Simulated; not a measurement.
A first try at harmonic frequencies at the relaxed geometry of CH₅AlGe, SMILES [CH2]1[AlH][GeH2]1, using the program through its Python package.

`ch5alge.xyz`
```text
8

C    -0.58930    0.19940   -0.75480
Al   -0.11200    1.10770    0.89170
Ge    0.39200   -1.16690    0.02180
H    -1.63920   -0.00640   -0.84370
H    -0.17880    0.65870   -1.70310
H     0.48990    2.46200    1.53010
H     1.98690   -1.16630   -0.17300
H    -0.25720   -2.14540    0.97520
```

Run as a notebook:

```python
import dft as az
import numpy as np

molecule = az.Crystal.molecule_from_extxyz("ch5alge.xyz")
```

```python
model = molecule.calculation()
model = model.basis(gaussian="def2-SVP")
model = model.functional("pbe")
symbols = [site.symbol for site in molecule.cartesian_sites]
start = np.array([site.position_ang for site in molecule.cartesian_sites], dtype=float)
report = model.relax(force_tolerance=0.003, max_steps=30).report
end = np.array(report["positions_ang"])
```

    Traceback (most recent call last):
      File "<cell 2>", line 6, in <module>
        report = model.relax(force_tolerance=0.003, max_steps=30).report
                 ^^^^^^^^^^^^^^^^^^^^^^^^^^^^^^^^^^^^^^^^^^^^^^^^^^^^^^^
    AttributeError: 'Calculation' object has no attribute 'report'

What is wrong, and how is it mended?

The fault: the calculation is never run. The cap on steps that the faulty run carried goes too. The change:

```diff
--- before
+++ after
@@
 start = np.array([site.position_ang for site in molecule.cartesian_sites], dtype=float)
-report = model.relax(force_tolerance=0.003, max_steps=30).report
+report = model.relax(force_tolerance=0.003).run(threads=1).report
 end = np.array(report["positions_ang"])
```

The cells in order, each with its output:

(earlier cells as before)

In [2]:
```python
model = molecule.calculation()
model = model.basis(gaussian="def2-SVP")
model = model.functional("pbe")
symbols = [site.symbol for site in molecule.cartesian_sites]
start = np.array([site.position_ang for site in molecule.cartesian_sites], dtype=float)
report = model.relax(force_tolerance=0.003).run(threads=1).report
end = np.array(report["positions_ang"])
```

In [3]:
```python
print("final positions (A) and the move of each atom")
for symbol, xyz, old in zip(symbols, end, start):
    print(f"{symbol:2s} {xyz[0]:10.5f} {xyz[1]:10.5f} {xyz[2]:10.5f}   {np.linalg.norm(xyz - old):7.4f}")
```
```text
final positions (A) and the move of each atom
C    -0.54544    0.30834   -0.73177    0.1197
Al    0.11522    1.25227    0.85030    0.2725
Ge    0.58708   -1.03936    0.35499    0.4066
H    -1.61810    0.03931   -0.82532    0.0536
H    -0.14434    0.54054   -1.74020    0.1286
H     0.12743    2.64674    1.63409    0.4199
H     1.82063   -1.55030   -0.44118    0.4970
H    -0.25018   -2.25474    0.84329    0.1715
```

In [4]:
```python
# frequencies need a stationary point, so they are taken at the relaxed geometry
minimum = az.Crystal.molecule()
for symbol, place in zip(symbols, end):
    minimum = minimum.atom(symbol, place.tolist())
vibrating = minimum.calculation()
vibrating = vibrating.basis(gaussian="def2-SVP")
vibrating = vibrating.functional("pbe")
vibrating = vibrating.phonons(temperatures=(100, 500, 100))
vib = vibrating.run(threads=1).report["vibrations"]
sums = vib["harmonic_sums"]
modes = [m["omega_inv_cm"] for m in sums["modes_at_gamma"] if m["rigid_motion"] == "no"]
print("frequencies (1/cm):", " ".join(f"{w:.0f}" for w in modes))
print("imaginary modes:", sum(w < 0 for w in modes), " zero-point energy:", round(sums["zero_point_energy_ev"], 4), "eV")
print("T (K)   F_vib (eV)   S_vib (meV/K)   C_vib (meV/K)")
for row in zip(sums["temperatures_k"], sums["vibrational_free_energy_ev"], vib["entropy_ev_per_k"], vib["heat_capacity_ev_per_k"]):
    print(f"{row[0]:6.1f} {row[1]:11.4f} {1000 * row[2]:13.4f} {1000 * row[3]:15.4f}")
```
```text
frequencies (1/cm): 140 248 335 339 363 494 568 571 697 796 799 822 1268 1863 2033 2058 3003 3078
imaginary modes: 0  zero-point energy: 1.2073 eV
T (K)   F_vib (eV)   S_vib (meV/K)   C_vib (meV/K)
 100.0      1.2056        0.0624          0.1475
 200.0      1.1904        0.2523          0.4288
 300.0      1.1543        0.4702          0.6475
 400.0      1.0967        0.6785          0.7989
 500.0      1.0192        0.8692          0.9099
```

The frequencies are harmonic and unscaled, in a modest basis. Wall time of the script: 2.2 min on 1 thread of Arm Neoverse V1, with other jobs on the host, peak memory 0.19 GiB.
